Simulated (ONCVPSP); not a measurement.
# Pseudopotential generation for cadmium: ONCV, PBE

Task: generate the file, and judge it by its errors in other configurations, its logarithmic derivatives, its ghosts and its cutoff.

Program: ONCVPSP 4.0.1.1 (patched build). Reference atom: PBE, scalar-relativistic, spherical and spin-unpolarised. All values are calculated.

## Step 1: Settings

The settings as typed:

```
element                 : cadmium (Cd, Z = 48)
type                    : optimised norm-conserving Vanderbilt (ONCV)
frozen core             : [Ar] 3d10
valence charge          : 20
reference configuration : 4s2 4p6 4d10 5s2
partial waves           : 4s+5s: rc 1.30 bohr, ncon 3, nbas 7, qcut 8.5 1/bohr, 2 projectors; 4p: rc 1.50 bohr, ncon 4, nbas 9, qcut 11.5 1/bohr, 2 projectors, debl 3.2 Ha; 4d: rc 1.35 bohr, ncon 3, nbas 8, qcut 12.7 1/bohr, 2 projectors, debl 2.5 Ha
local potential         : polynomial inside 1.05 bohr (lpopt 3, dvloc0 -1 Ha)
core correction         : Teter function, fcfact 4.75, rcfact 1.3
```

The nodes and maxima of the atom's own shells, from an earlier all-electron run, set the scale for the radii.

All-electron outer shells of the reference configuration (PBE, scalar-relativistic, ld1.x):

| shell | level (eV) | outermost node (bohr) | outermost maximum (bohr) |
| --- | --- | --- | --- |
| 3d | -393.64 | – | 0.27 |
| 4s | -105.92 | 0.43 | 0.79 |
| 4p | -66.97 | 0.43 | 0.84 |
| 4d | -11.73 | 0.42 | 0.98 |
| 5s | -5.66 | 1.07 | 2.35 |
| 5p | -1.18 | 1.20 | 3.33 |

## Step 2: Generating the potential

File Cd.dat:

```
# ATOM AND REFERENCE CONFIGURATION
# atsym  z   nc   nv     iexc    psfile
  Cd 48.00    6    4        4      upf
#
#   n    l    f
    1    0    2.00
    2    0    2.00
    2    1    6.00
    3    0    2.00
    3    1    6.00
    3    2   10.00
    4    0    2.00
    4    1    6.00
    4    2   10.00
    5    0    2.00
#
# PSEUDOPOTENTIAL AND OPTIMIZATION
# lmax
    2
#
#   l,   rc,      ep,       ncon, nbas, qcut
    0    1.30    0.00    3    7    8.50
    1    1.50    0.00    4    9   11.50
    2    1.35    0.00    3    8   12.70
#
# LOCAL POTENTIAL
# lloc, lpopt,  rc(5),   dvloc0
    4    3    1.05   -1.00
#
# VANDERBILT-KLEINMAN-BYLANDER PROJECTORs
# l, nproj, debl
    0    2    1.60
    1    2    3.20
    2    2    2.50
#
# MODEL CORE CHARGE
# icmod, fcfact, rcfact
    3    4.75    1.30
#
# LOG DERIVATIVE ANALYSIS
# epsh1, epsh2, depsh
   -5.00    5.00    0.04
#
# OUTPUT GRID
# rlmax, drl
    6.00    0.01
#
# TEST CONFIGURATIONS
# ncnf
    4
# nvcnf
#   n    l    f
    4
    4    0    2.00
    4    1    6.00
    4    2   10.00
    5    0    1.00
#
    4
    4    0    2.00
    4    1    6.00
    4    2   10.00
    5    0    0.00
#
    4
    4    0    2.00
    4    1    6.00
    4    2    9.00
    5    0    0.00
#
    5
    4    0    2.00
    4    1    6.00
    4    2   10.00
    5    0    0.00
    5    1    1.00
#
```

Run with:

```bash
$ oncvpsp.x < Cd.dat > Cd.out
```

The output, Cd.out (without the consistency checks and plot data):

```text
ONCVPSP  (Optimized Norm-Conservinng Vanderbilt PSeudopotential)
scalar-relativistic version 4.0.1.1, modified

#   n    l    f        energy (Ha)
    1    0    2.00    -9.7480415E+02
    2    0    2.00    -1.4472074E+02
    2    1    6.00    -1.2985396E+02
    3    0    2.00    -2.6972884E+01
    3    1    6.00    -2.2096279E+01
    3    2   10.00    -1.4465898E+01
    4    0    2.00    -3.8924178E+00
    4    1    6.00    -2.4610094E+00
    4    2   10.00    -4.3118281E-01
    5    0    2.00    -2.0799133E-01

Reference configufation results
  iterations    25
  all-electron total energy (Ha)   -5.59465379D+03

Begin loop to  construct optimized pseudo wave functions
and semi-local pseudopoentials for all angular momenta

Calculating optimized projector #   1

 for l=   0

    Fraction of norm inside rc  0.911564
    Optimizing pswf for qcut=   8.49 a_B^-1,  ecut=  36.01 Ha
    Residual kinetic energy error=  2.61D-05 Ha

    Energy error per electron        Cutoff
         Ha          eV             Ha
         0.01000     0.27211       22.46
         0.00100     0.02721       28.52
         0.00010     0.00272       32.99
         0.00001     0.00027       81.11

Calculating optimized projector #   2

 for l=   0

    Fraction of norm inside rc  0.038105
    Optimizing pswf for qcut=   8.49 a_B^-1,  ecut=  36.01 Ha
    Residual kinetic energy error=  1.20D-05 Ha

    Energy error per electron        Cutoff
         Ha          eV             Ha
         0.01000     0.27211       16.93
         0.00100     0.02721       25.49
         0.00010     0.00272       31.43
         0.00001     0.00027       37.52

   Wellstate for l =  1  n =  6
     eigenvalue =   0.7390
     asymptotic potential =   1.2390
     half-point radius =  5.1392

Calculating optimized projector #   1

 for l=   1

    Fraction of norm inside rc  0.927574
    Optimizing pswf for qcut=  11.50 a_B^-1,  ecut=  66.13 Ha
    Residual kinetic energy error=  5.46D-09 Ha

    Energy error per electron        Cutoff
         Ha          eV             Ha
         0.01000     0.27211       15.47
         0.00100     0.02721       30.39
         0.00010     0.00272       41.03
         0.00001     0.00027       48.26

Calculating optimized projector #   2

 for l=   1

    Fraction of norm inside rc  0.041243
    Optimizing pswf for qcut=  11.50 a_B^-1,  ecut=  66.13 Ha
    Residual kinetic energy error=  3.47D-09 Ha

    Energy error per electron        Cutoff
         Ha          eV             Ha
         0.01000     0.27211       12.24
         0.00100     0.02721       17.35
         0.00010     0.00272       37.64
         0.00001     0.00027       46.99

   Wellstate for l =  2  n =  6
     eigenvalue =   2.0688
     asymptotic potential =   2.5688
     half-point radius =  3.6867

Calculating optimized projector #   1

 for l=   2

    Fraction of norm inside rc  0.624187
    Optimizing pswf for qcut=  12.72 a_B^-1,  ecut=  80.84 Ha
    Residual kinetic energy error=  2.14D-09 Ha

    Energy error per electron        Cutoff
         Ha          eV             Ha
         0.01000     0.27211       29.88
         0.00100     0.02721       39.18
         0.00010     0.00272       47.51
         0.00001     0.00027       55.01

Calculating optimized projector #   2

 for l=   2

    Fraction of norm inside rc  0.065712
    Optimizing pswf for qcut=  12.72 a_B^-1,  ecut=  80.84 Ha
    Residual kinetic energy error=  6.24D-10 Ha

    Energy error per electron        Cutoff
         Ha          eV             Ha
         0.01000     0.27211       26.38
         0.00100     0.02721       36.47
         0.00010     0.00272       45.73
         0.00001     0.00027       54.18

Construct Vanderbilt / Kleinmman-Bylander projectors

B matrix Hermiticity error, ll=   0
   1   2    5.0168E-04

  Orthonormal projector coefficients  1.3809E+01  2.5557E+00

B matrix Hermiticity error, ll=   1
   1   2   -3.4745E-04

  Orthonormal projector coefficients  8.1549E+00  1.7926E+00

B matrix Hermiticity error, ll=   2
   1   2   -2.9691E-04

  Orthonormal projector coefficients  1.3404E+00  3.9227E-01

Model core correction analysis
  based on d2Exc/dn_idn_j

d2excae - all-electron derivatives

   -3.455550D-02   -3.101298D-02   -2.041366D-02   -1.749747D-03
   -3.101312D-02   -2.902370D-02   -2.086094D-02   -2.096004D-03
   -2.041388D-02   -2.086106D-02   -1.965508D-02   -6.657861D-03
   -1.749680D-03   -2.095791D-03   -6.656819D-03   -2.731925D-02

d2excps - pseudofunction derivatives with no core correction

   -4.148482D-02   -3.443031D-02   -2.169116D-02   -2.391114D-03
   -3.443119D-02   -3.172555D-02   -2.234283D-02   -2.410877D-03
   -2.169157D-02   -2.234297D-02   -2.062493D-02   -6.748319D-03
   -2.391034D-03   -2.410680D-03   -6.747278D-03   -2.737050D-02

rms 2nd derivative error    2.349387E-03

rmatch, rhocmatch    0.5811   32.2244

Teter function model core charge with specified parameters

d2excps - pseudofunction derivatives with core correction

   -3.158275D-02   -2.928685D-02   -1.998813D-02   -1.612955D-03
   -2.928690D-02   -2.835661D-02   -2.110331D-02   -2.011411D-03
   -1.998826D-02   -2.110340D-02   -2.016068D-02   -6.610414D-03
   -1.612876D-03   -2.011195D-03   -6.609373D-03   -2.731088D-02

rms 2nd derivative error    1.001040E-03

Pseudoatom total energy -168.408038

Diagnostic tests using Vanderbilt-Kleinman-Bylander pseudopotentials
  1 or more projectors used as specified by nproj input data

   l    rcore       rmatch      e in        delta e   norm test  slope test

   0   1.3030676   1.3426315  -3.8924178   0.0000411   1.0002506   1.0002556
   0   1.3030676   1.3426315  -0.2079913   0.0000092   1.0000748   1.0000610

   1   1.5042447   1.5499168  -2.4610094   0.0000016   1.0001966   1.0001995
   1   1.5042447   1.5499168   0.7389906   0.0000438   1.0003186   1.0003186

   2   1.3506873   1.3916971  -0.4311828   0.0000034   1.0001283   1.0001564
   2   1.3506873   1.3916971   2.0688172   0.0000427   1.0003895   1.0003895

 Testing for bound ghosts
   n   l    E NL Schr. Eq   E Basis Diag.   E Cutoff

   1   0       -3.892377       -3.892413    111.85
   2   0       -0.207982       -0.059165    111.85

   2   1       -2.461008       -2.461005    175.40

   3   2       -0.431179       -0.426895    188.77

 Testing for highly-localized positive-energy ghosts
       l    <radius>/rc     E Basis Diag.   E Cutoff

Test configuration 0

   n   l     f        eae           eps        diff
   1   0  2.0000 -974.80415051
   2   0  2.0000 -144.72073712
   2   1  6.0000 -129.85395751
   3   0  2.0000  -26.97288408
   3   1  6.0000  -22.09627933
   3   2 10.0000  -14.46589821
   4   0  2.0000   -3.89241777   -3.89237671    4.11D-05
   4   1  6.0000   -2.46100938   -2.46100780    1.59D-06
   4   2 10.0000   -0.43118281   -0.43117940    3.41D-06
   5   0  2.0000   -0.20799133   -0.20798211    9.22D-06

    Total energies and differences
      AE_ref= -5.59465379D+03  AE_tst= -5.59465379D+03  dif=  0.00D+00
      PS_ref= -1.68408038D+02  PS_tst= -1.68408038D+02  dif= -1.56D-12
      PSP excitation error=  1.56D-12

Test configuration 1

   n   l     f        eae           eps        diff
   1   0  2.0000 -975.12921192
   2   0  2.0000 -145.04234602
   2   1  6.0000 -130.17575104
   3   0  2.0000  -27.29540877
   3   1  6.0000  -22.41879549
   3   2 10.0000  -14.78814194
   4   0  2.0000   -4.21716031   -4.21756275   -4.02D-04
   4   1  6.0000   -2.78634523   -2.78651122   -1.66D-04
   4   2 10.0000   -0.75373988   -0.75372666    1.32D-05
   5   0  1.0000   -0.47988107   -0.47989541   -1.43D-05

    Total energies and differences
      AE_ref= -5.59465379D+03  AE_tst= -5.59431303D+03  dif=  3.41D-01
      PS_ref= -1.68408038D+02  PS_tst= -1.68067213D+02  dif=  3.41D-01
      PSP excitation error= -6.17D-05

Test configuration 2

   n   l     f        eae           eps        diff
   1   0  2.0000 -975.50170953
   2   0  2.0000 -145.40966469
   2   1  6.0000 -130.54335276
   3   0  2.0000  -27.66369488
   3   1  6.0000  -22.78706887
   3   2 10.0000  -15.15605816
   4   0  2.0000   -4.58725149   -4.58841098   -1.16D-03
   4   1  6.0000   -3.15675576   -3.15723695   -4.81D-04
   4   2 10.0000   -1.11878103   -1.11878895   -7.92D-06

    Total energies and differences
      AE_ref= -5.59465379D+03  AE_tst= -5.59368366D+03  dif=  9.70D-01
      PS_ref= -1.68408038D+02  PS_tst= -1.67437685D+02  dif=  9.70D-01
      PSP excitation error= -2.20D-04

Test configuration 3

   n   l     f        eae           eps        diff
   1   0  2.0000 -976.13628752
   2   0  2.0000 -146.04998470
   2   1  6.0000 -131.18339151
   3   0  2.0000  -28.29800250
   3   1  6.0000  -23.42139061
   3   2 10.0000  -15.79142292
   4   0  2.0000   -5.19779048   -5.19882020   -1.03D-03
   4   1  6.0000   -3.75834972   -3.75882069   -4.71D-04
   4   2  9.0000   -1.68395636   -1.68386653    8.98D-05

    Total energies and differences
      AE_ref= -5.59465379D+03  AE_tst= -5.59228686D+03  dif=  2.37D+00
      PS_ref= -1.68408038D+02  PS_tst= -1.66040722D+02  dif=  2.37D+00
      PSP excitation error= -3.82D-04

Test configuration 4

   n   l     f        eae           eps        diff
   1   0  2.0000 -975.18891823
   2   0  2.0000 -145.10031448
   2   1  6.0000 -130.23370439
   3   0  2.0000  -27.35429007
   3   1  6.0000  -22.47765494
   3   2 10.0000  -14.84684349
   4   0  2.0000   -4.27727337   -4.27813110   -8.58D-04
   4   1  6.0000   -2.84653128   -2.84687632   -3.45D-04
   4   2 10.0000   -0.81130327   -0.81128566    1.76D-05
   5   1  1.0000   -0.30087179   -0.30088248   -1.07D-05

    Total energies and differences
      AE_ref= -5.59465379D+03  AE_tst= -5.59410065D+03  dif=  5.53D-01
      PS_ref= -1.68408038D+02  PS_tst= -1.67854785D+02  dif=  5.53D-01
      PSP excitation error= -1.15D-04
```

Run time: 5.9 s. Hardware: 1 thread of Neoverse-N1, shared host.

All-electron and pseudo partial waves u(r) = r·R(r), from the program's wave files:

| r (bohr) | 4d AE | 4d PS |
| --- | --- | --- |
| 0.075 | -0.1465 | 0.0028 |
| 0.150 | -0.4035 | 0.0211 |
| 0.225 | -0.4782 | 0.0665 |
| 0.300 | -0.3613 | 0.1440 |
| 0.375 | -0.1376 | 0.2509 |
| 0.450 | 0.1172 | 0.3783 |
| 0.525 | 0.3563 | 0.5132 |
| 0.600 | 0.5575 | 0.6422 |
| 0.675 | 0.7129 | 0.7539 |
| 0.750 | 0.8235 | 0.8412 |
| 0.825 | 0.8943 | 0.9012 |
| 0.900 | 0.9322 | 0.9347 |
| 0.975 | 0.9443 | 0.9453 |
| 1.050 | 0.9371 | 0.9376 |
| 1.125 | 0.9161 | 0.9163 |
| 1.200 | 0.8854 | 0.8855 |
| 1.275 | 0.8485 | 0.8484 |
| 1.350 | 0.8078 | 0.8077 |
| 1.425 | 0.7652 | 0.7651 |
| 1.500 | 0.7220 | 0.7219 |
| 1.575 | 0.6791 | 0.6790 |
| 1.650 | 0.6372 | 0.6372 |
| 1.725 | 0.5968 | 0.5968 |
| 1.800 | 0.5581 | 0.5581 |
| 1.875 | 0.5214 | 0.5213 |
| 1.950 | 0.4866 | 0.4865 |

Densities times 4π (e/bohr³); a dash where the program caps the true core:

| r (bohr) | pseudo valence | true core | model core |
| --- | --- | --- | --- |
| 0.075 | 5.012 | – | 148.3 |
| 0.225 | 10.18 | – | 115.3 |
| 0.375 | 19.9 | – | 68.85 |
| 0.525 | 29.13 | 64.14 | 30.62 |
| 0.675 | 31.73 | 9.922 | 9.559 |
| 0.825 | 27.02 | 1.449 | 1.845 |
| 0.975 | 19.15 | 0.2101 | 0.1539 |
| 1.125 | 12.09 | 0.03098 | 0.0001316 |
| 1.275 | 7.239 | 0.004692 | 0.003139 |
| 1.425 | 4.321 | 0.0007264 | 0.000408 |
| 1.575 | 2.644 | 0.0001163 | 7.638e-05 |
| 1.725 | 1.674 | 1.886e-05 | 0.0001015 |
| 1.875 | 1.102 | 3.168e-06 | 6.049e-07 |

## Step 3: Transferability, from the output's test configurations

Excitation and ionisation energies from 4s2 4p6 4d10 5s2, with the error of the potential.

| valence configuration | charge | ΔE all-electron (eV) | error AE − PS (meV) |
| --- | --- | --- | --- |
| 4s2 4p6 4d10 5s1 | +1 | 9.273 | -1.7 |
| 4s2 4p6 4d10 5s0 | +2 | 26.399 | -6.0 |
| 4s2 4p6 4d9 5s0 | +3 | 64.408 | -10 |
| 4s2 4p6 4d10 5s0 5p1 | +1 | 15.052 | -3.1 |

## Step 4: Does it scatter like the atom?

Taken from the files of the generation run. The phase is arctan(r·R′/R) of the radial function R, unwrapped, with energies in Ha. A pole is an energy at which the radial function vanishes at the test radius. The pseudo phase is shifted by a multiple of π to meet the all-electron one at the reference energy. Levels narrower than the energy grid can be missing from the poles. The last column is the largest difference on the grid between −0.5 and +0.5 Ha.

| channel | radius (bohr) | reference (Ha) | poles AE | poles PS | window around the reference with phases within 0.05 rad (Ha) | largest difference near zero (rad) |
| --- | --- | --- | --- | --- | --- | --- |
| s | 1.32 | -0.21 | -2.84 | -2.84 | the whole range | 0.000 |
| p | 1.52 | -2.46 | -1.85 | -1.85 | the whole range | 0.000 |
| d | 1.37 | -0.43 | 1.45 | 1.45 | the whole range | 0.000 |

Phases (rad) along the scan:

| E (Ha) | s AE | s PS | p AE | p PS |
| --- | --- | --- | --- | --- |
| -4.96 | -0.122 | -0.122 | 1.196 | 1.196 |
| -4.48 | -0.888 | -0.888 | 1.126 | 1.126 |
| -4.00 | -1.260 | -1.260 | 0.999 | 0.999 |
| -3.52 | -1.436 | -1.436 | 0.680 | 0.680 |
| -3.04 | -1.538 | -1.538 | -0.347 | -0.347 |
| -2.56 | -1.608 | -1.608 | -1.228 | -1.228 |
| -2.08 | -1.662 | -1.662 | -1.502 | -1.502 |
| -1.60 | -1.709 | -1.709 | -1.629 | -1.629 |
| -1.12 | -1.753 | -1.753 | -1.713 | -1.713 |
| -0.64 | -1.797 | -1.797 | -1.783 | -1.783 |
| -0.16 | -1.846 | -1.846 | -1.855 | -1.855 |
| 0.32 | -1.903 | -1.903 | -1.941 | -1.941 |
| 0.80 | -1.973 | -1.974 | -2.058 | -2.058 |
| 1.28 | -2.067 | -2.067 | -2.239 | -2.239 |
| 1.76 | -2.199 | -2.200 | -2.551 | -2.551 |
| 2.24 | -2.398 | -2.401 | -3.073 | -3.073 |
| 2.72 | -2.705 | -2.712 | -3.651 | -3.652 |
| 3.20 | -3.133 | -3.149 | -4.031 | -4.032 |
| 3.68 | -3.576 | -3.595 | -4.244 | -4.245 |
| 4.16 | -3.905 | -3.924 | -4.371 | -4.372 |
| 4.64 | -4.118 | -4.135 | -4.454 | -4.455 |

## Step 5: Plane-wave cutoff and ghosts

Read off the output, the cutoffs (Ha) at which the residual kinetic energy of the hardest occupied pseudo-wave falls to 1 and 0.1 mHa per electron: 39 Ha and 48 Ha.

The program's own ghost test: no bound ghost flagged; no localised positive-energy state flagged.

Cutoff (Ha) at which the first wave of each channel reaches a given error (Ha per electron):

| error | s | p | d |
| --- | --- | --- | --- |
| 1.0e-02 | 22.5 | 15.5 | 29.9 |
| 3.2e-03 | 25.6 | 18.0 | 34.6 |
| 1.0e-03 | 28.5 | 30.4 | 39.2 |
| 3.2e-04 | 30.7 | 36.5 | 43.5 |
| 1.0e-04 | 33.0 | 41.0 | 47.5 |
| 3.2e-05 | 35.6 | 45.0 | 51.5 |
| 1.0e-05 | 81.1 | 48.3 | 55.0 |

## Step 6: Results

```
                                                quantity                         value
  cutoffs for 1 and 0.1 mHa per electron, occupied waves               39 Ha and 48 Ha
                                            bound ghosts                    none found
                                          GHOST(+) flags            none at low energy
                            largest test error (AE − PS)  -10 meV, for 4s2 4p6 4d9 5s0
largest phase difference near zero energy, channels read                     0.000 rad
 rms error of d²Exc/dn², without and with the model core             2.35 and 1.00 mHa
```

**Reading.** By total energies transferability is good: the largest error is 10 meV on 64.4 eV, for 4s2 4p6 4d9 5s0. The potential is hard: the looser tolerance needs 39 Ha. At the looser tolerance the 4d wave is the slowest; 4p needs 30 Ha. The program's ghost test flags no bound state. Near zero energy the phases of the channels with partial waves agree within 0.001 rad. These are tests on the free atom; a crystal test is still owed.
